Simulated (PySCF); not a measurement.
# AgI6 (-4): ligand-field states

What do calculations give for the ligand-field states of AgI6 (-4)?

Programs: PySCF 2.14.0, with routines of our own; each step states its level. All values are computed. Atoms count from 0.

## (1) The starting structure

7 atoms, charge -4, states of the metal's open shell are computed; geometry from: model geometry, bond lengths from ionic radii.

## (2) Ligand-field states: state-averaged CASSCF in water

What the job is given:

```
{"job": {"kind": "lf", "basis": {"metal": "x2c-TZVPall", "ligand": "x2c-SVPall"}, "nevpt": true, "solvent": "water"}, "charge": -4, "metal": "Ag", "open_shell": "d9"}
Ag     0.000000     0.000000     0.000000
I      0.000000     0.000000     3.000000
I      0.000000     0.000000    -3.000000
I      3.000000     0.000000     0.000000
I     -3.000000     0.000000     0.000000
I      0.000000     3.000000     0.000000
I     -0.000000    -3.000000     0.000000
```

With the program's defaults for keys left out, this is: state-averaged CASSCF of the metal d shell, SC-NEVPT2 on the averaged canonical orbitals, state-interaction spin-orbit coupling.

Command:

```console
$ OMP_NUM_THREADS=1 python lf_run.py task.json out
```

The driver reads the jobs from task.json and runs them one after another.

The log of the run:

```text
basis functions 279, electrons 369, active (9e, 5o)
stage 1: DIIS on the effective Fock matrix, level shift 0.30
cycle   1  E = -47984.4586558163  dE = -4.798e+04  max|g| = 1.397e+00
cycle   2  E = -47985.7537247660  dE = -1.295e+00  max|g| = 9.530e-01
cycle   3  E = -47985.9953260198  dE = -2.416e-01  max|g| = 4.912e-01
cycle   4  E = -47985.9399539377  dE =  5.537e-02  max|g| = 1.174e-01
cycle   5  E = -47985.9370470936  dE =  2.907e-03  max|g| = 1.574e-01
cycle   6  E = -47985.9335306382  dE =  3.516e-03  max|g| = 2.053e-01
cycle   7  E = -47985.9646675270  dE = -3.114e-02  max|g| = 1.340e-01
cycle   8  E = -47985.9982928992  dE = -3.363e-02  max|g| = 1.224e-01
cycle   9  E = -47986.0245858598  dE = -2.629e-02  max|g| = 9.010e-02
cycle  10  E = -47986.0353695716  dE = -1.078e-02  max|g| = 5.928e-02
cycle  11  E = -47986.0408073548  dE = -5.438e-03  max|g| = 3.914e-02
...
cycle  34  E = -47986.0610344398  dE = -3.995e-03  max|g| = 9.591e-03
cycle  35  E = -47986.0621262829  dE = -1.092e-03  max|g| = 9.332e-03
cycle  36  E = -47986.0643437630  dE = -2.217e-03  max|g| = 1.483e-02
cycle  37  E = -47986.0645364536  dE = -1.927e-04  max|g| = 6.648e-03
cycle  38  E = -47986.0645992554  dE = -6.280e-05  max|g| = 1.311e-03
cycle  39  E = -47986.0646056606  dE = -6.405e-06  max|g| = 1.020e-03
cycle  40  E = -47986.0646107348  dE = -5.074e-06  max|g| = 5.134e-04
cycle  41  E = -47986.0646112594  dE = -5.245e-07  max|g| = 3.286e-04
cycle  42  E = -47986.0646113774  dE = -1.180e-07  max|g| = 5.754e-05
cycle  43  E = -47986.0646113805  dE = -3.114e-09  max|g| = 1.712e-05
cycle  44  E = -47986.0646113808  dE = -2.765e-10  max|g| = 2.417e-06
converged average energy = -47986.0646113808

 mult deg   label        CASSCF/cm-1   NEVPT2/cm-1
   2   2   2Eg                 0.0           0.0
   2   3   2T2g             8271.2       16969.5

spin-orbit levels / cm-1
      0.00  x4  2Eg 0.99
  15360.23  x2  2T2g 1.00
  18141.65  x4  2T2g 0.99
```

It took 7.2 min on 1 thread of Intel Xeon Platinum 8375C at 2.90GHz, shared host; peak memory 0.68 GiB.

Warnings kept with the result: strongly covalent, metal-shell active space is small for this complex.

In short:

```
             quantity      value
spin-orbit constant ζ  1414 cm⁻¹
```

Powder susceptibility:

```csv
T (K),χT (cm³ K/mol),μ(eff)
2,0.466,1.93
5,0.466,1.93
10,0.466,1.93
20,0.467,1.93
30,0.467,1.93
50,0.468,1.93
75,0.469,1.94
100,0.470,1.94
150,0.472,1.94
200,0.474,1.95
250,0.476,1.95
300,0.477,1.95
```

Orbitals, density, ELF and potential are computed afterwards from the orbital file.

The spin density lies nearest to Ag0 74 %.

## (3) Ligand-field states: state-averaged CASSCF (axial bond length × 0.9) in water

What the job is given:

```
{"job": {"kind": "lf", "basis": {"metal": "x2c-TZVPall", "ligand": "x2c-SVPall"}, "nevpt": true, "solvent": "water", "reuse": true}, "charge": -4, "metal": "Ag", "open_shell": "d9"}
Ag     0.000000     0.000000     0.000000
I      0.000000     0.000000     2.700000
I      0.000000     0.000000    -2.700000
I      3.000000     0.000000     0.000000
I     -3.000000     0.000000     0.000000
I      0.000000     3.000000     0.000000
I     -0.000000    -3.000000     0.000000
```

Method: state-averaged CASSCF of the metal d shell, SC-NEVPT2 on the averaged canonical orbitals, state-interaction spin-orbit coupling.

The log of the run:

```text
basis functions 279, electrons 369, active (9e, 5o)
start from the orbitals of the previous structure
stage 1: DIIS on the effective Fock matrix, level shift 0.30
cycle   1  E = -47982.5775861936  dE = -4.798e+04  max|g| = 8.727e+00
cycle   2  E = -47985.7477111713  dE = -3.170e+00  max|g| = 5.153e-01
cycle   3  E = -47985.9297048037  dE = -1.820e-01  max|g| = 1.666e-01
cycle   4  E = -47985.9859797566  dE = -5.627e-02  max|g| = 8.610e-02
cycle   5  E = -47986.0154852321  dE = -2.951e-02  max|g| = 4.793e-02
cycle   6  E = -47986.0221742305  dE = -6.689e-03  max|g| = 2.288e-02
cycle   7  E = -47986.0270997769  dE = -4.926e-03  max|g| = 3.701e-02
cycle   8  E = -47986.0302356082  dE = -3.136e-03  max|g| = 4.533e-02
cycle   9  E = -47986.0305371603  dE = -3.016e-04  max|g| = 4.193e-02
cycle  10  E = -47986.0258749518  dE =  4.662e-03  max|g| = 2.220e-02
cycle  11  E = -47986.0072862082  dE =  1.859e-02  max|g| = 8.033e-02
cycle  12  E = -47985.9896783099  dE =  1.761e-02  max|g| = 1.391e-01
cycle  13  E = -47985.9777752333  dE =  1.190e-02  max|g| = 1.811e-01
cycle  14  E = -47985.9710180026  dE =  6.757e-03  max|g| = 2.034e-01
cycle  15  E = -47985.9685551477  dE =  2.463e-03  max|g| = 2.111e-01
stage 2: quasi-Newton rotations from the point of smallest gradient
cycle  17  E = -47986.0278675063  dE = -1.993e-03  max|g| = 3.355e-02
cycle  18  E = -47986.0303579519  dE = -2.490e-03  max|g| = 1.395e-02
cycle  19  E = -47986.0334860137  dE = -3.128e-03  max|g| = 2.138e-02
cycle  20  E = -47986.0339819925  dE = -4.960e-04  max|g| = 7.946e-03
cycle  21  E = -47986.0343359451  dE = -3.540e-04  max|g| = 7.359e-03
cycle  22  E = -47986.0344272464  dE = -9.130e-05  max|g| = 5.458e-03
cycle  23  E = -47986.0344705405  dE = -4.329e-05  max|g| = 2.207e-03
cycle  25  E = -47986.0344766847  dE = -6.144e-06  max|g| = 7.794e-04
cycle  26  E = -47986.0344806075  dE = -3.923e-06  max|g| = 1.263e-03
cycle  27  E = -47986.0344818347  dE = -1.227e-06  max|g| = 4.912e-04
cycle  28  E = -47986.0344827411  dE = -9.064e-07  max|g| = 2.867e-04
cycle  29  E = -47986.0344829615  dE = -2.204e-07  max|g| = 2.384e-04
cycle  30  E = -47986.0344830749  dE = -1.134e-07  max|g| = 1.031e-04
cycle  31  E = -47986.0344831085  dE = -3.367e-08  max|g| = 4.718e-05
cycle  32  E = -47986.0344831196  dE = -1.106e-08  max|g| = 3.429e-05
cycle  33  E = -47986.0344831224  dE = -2.838e-09  max|g| = 1.953e-05
cycle  34  E = -47986.0344831232  dE = -7.713e-10  max|g| = 6.454e-06
converged average energy = -47986.0344831232

 mult deg   label        CASSCF/cm-1   NEVPT2/cm-1
   2   1   2A1g                0.0           0.0
   2   1   2B1g             5412.8        7754.8
   2   2   2Eg             12824.6       22104.6
   2   1   2B2g            13515.4       24413.6

spin-orbit levels / cm-1
      0.00  x2  2A1g 1.00
   7671.40  x2  2B1g 0.99
  20857.46  x2  2Eg 0.89 2B2g 0.11
  23213.96  x2  2Eg 1.00
  25024.48  x2  2B2g 0.89 2Eg 0.10
```

Run time: 4.1 min. Hardware: 1 thread of Intel Xeon Platinum 8375C at 2.90GHz, shared host; peak memory 0.7 GiB.

Warnings kept with the result: strongly covalent, metal-shell active space is small for this complex.

From this job:

| quantity | value |
| --- | --- |
| spin-orbit constant ζ | 1327 cm⁻¹ |

Powder susceptibility:

```csv
T (K),χT (cm³ K/mol),μ(eff)
2,0.424,1.84
20,0.425,1.84
100,0.427,1.85
300,0.431,1.86
```

## (4) Ligand-field states: state-averaged CASSCF (axial bond length × 0.95) in water

The job, as its differences from that of step 3:

```diff
@@ -2,4 +2,4 @@
 Ag     0.000000     0.000000     0.000000
-I      0.000000     0.000000     2.700000
-I      0.000000     0.000000    -2.700000
+I      0.000000     0.000000     2.850000
+I      0.000000     0.000000    -2.850000
 I      3.000000     0.000000     0.000000
```

Method: state-averaged CASSCF of the metal d shell, SC-NEVPT2 on the averaged canonical orbitals, state-interaction spin-orbit coupling.

The log of the run:

```text
basis functions 279, electrons 369, active (9e, 5o)
start from the orbitals of the previous structure
stage 1: DIIS on the effective Fock matrix, level shift 0.30
cycle   1  E = -47984.5543878858  dE = -4.798e+04  max|g| = 4.520e+00
cycle   2  E = -47985.9718841112  dE = -1.417e+00  max|g| = 2.758e-01
cycle   3  E = -47986.0379398055  dE = -6.606e-02  max|g| = 8.563e-02
cycle   4  E = -47986.0180070416  dE =  1.993e-02  max|g| = 9.230e-02
cycle   5  E = -47986.0039033214  dE =  1.410e-02  max|g| = 1.029e-01
cycle   6  E = -47985.9979311699  dE =  5.972e-03  max|g| = 1.475e-01
cycle   7  E = -47985.9977764947  dE =  1.547e-04  max|g| = 1.314e-01
cycle   8  E = -47986.0054683335  dE = -7.692e-03  max|g| = 9.298e-02
cycle   9  E = -47986.0280506239  dE = -2.258e-02  max|g| = 4.224e-02
cycle  10  E = -47986.0170881516  dE =  1.096e-02  max|g| = 4.171e-02
cycle  11  E = -47986.0342822706  dE = -1.719e-02  max|g| = 3.386e-02
cycle  12  E = -47986.0223597536  dE =  1.192e-02  max|g| = 7.422e-02
cycle  13  E = -47986.0099854506  dE =  1.237e-02  max|g| = 9.658e-02
cycle  14  E = -47986.0028893440  dE =  7.096e-03  max|g| = 1.078e-01
cycle  15  E = -47986.0055410417  dE = -2.652e-03  max|g| = 1.041e-01
stage 2: quasi-Newton rotations from the point of smallest gradient
cycle  17  E = -47986.0383733345  dE = -4.091e-03  max|g| = 5.386e-02
cycle  18  E = -47986.0433981717  dE = -5.025e-03  max|g| = 1.866e-02
cycle  19  E = -47986.0503483326  dE = -6.950e-03  max|g| = 3.464e-02
cycle  21  E = -47986.0512409841  dE = -8.927e-04  max|g| = 2.706e-02
cycle  22  E = -47986.0521005115  dE = -8.595e-04  max|g| = 1.183e-02
cycle  23  E = -47986.0531829344  dE = -1.082e-03  max|g| = 1.041e-02
cycle  24  E = -47986.0533786149  dE = -1.957e-04  max|g| = 6.773e-03
cycle  25  E = -47986.0534551029  dE = -7.649e-05  max|g| = 7.124e-04
cycle  26  E = -47986.0534574971  dE = -2.394e-06  max|g| = 3.091e-04
cycle  27  E = -47986.0534583443  dE = -8.473e-07  max|g| = 1.780e-04
cycle  28  E = -47986.0534585730  dE = -2.287e-07  max|g| = 1.279e-04
cycle  29  E = -47986.0534586456  dE = -7.256e-08  max|g| = 5.998e-05
cycle  30  E = -47986.0534586590  dE = -1.345e-08  max|g| = 3.133e-05
cycle  31  E = -47986.0534586621  dE = -3.027e-09  max|g| = 9.687e-06
converged average energy = -47986.0534586621

 mult deg   label        CASSCF/cm-1   NEVPT2/cm-1
   2   1   2A1g                0.0           0.0
   2   1   2B1g             2554.1        3909.1
   2   2   2Eg             10384.0       19767.8
   2   1   2B2g            10665.8       20558.2

spin-orbit levels / cm-1
      0.00  x2  2A1g 0.99
   3863.72  x2  2B1g 0.99
  18334.89  x2  2Eg 0.78 2B2g 0.22
  20892.08  x2  2Eg 0.99
  21461.92  x2  2B2g 0.77 2Eg 0.22
```

Wall time 4.2 min (1 thread of Intel Xeon Platinum 8375C at 2.90GHz, shared host); peak memory 0.7 GiB.

Warnings kept with the result: strongly covalent, metal-shell active space is small for this complex.

From this job:

```
             quantity      value
spin-orbit constant ζ  1382 cm⁻¹
```

Powder susceptibility:

| T (K) | χT (cm³ K/mol) | μ(eff) |
| --- | --- | --- |
| 2 | 0.442 | 1.88 |
| 20 | 0.443 | 1.88 |
| 100 | 0.445 | 1.89 |
| 300 | 0.451 | 1.90 |

(Continued in part 2 of 2.)
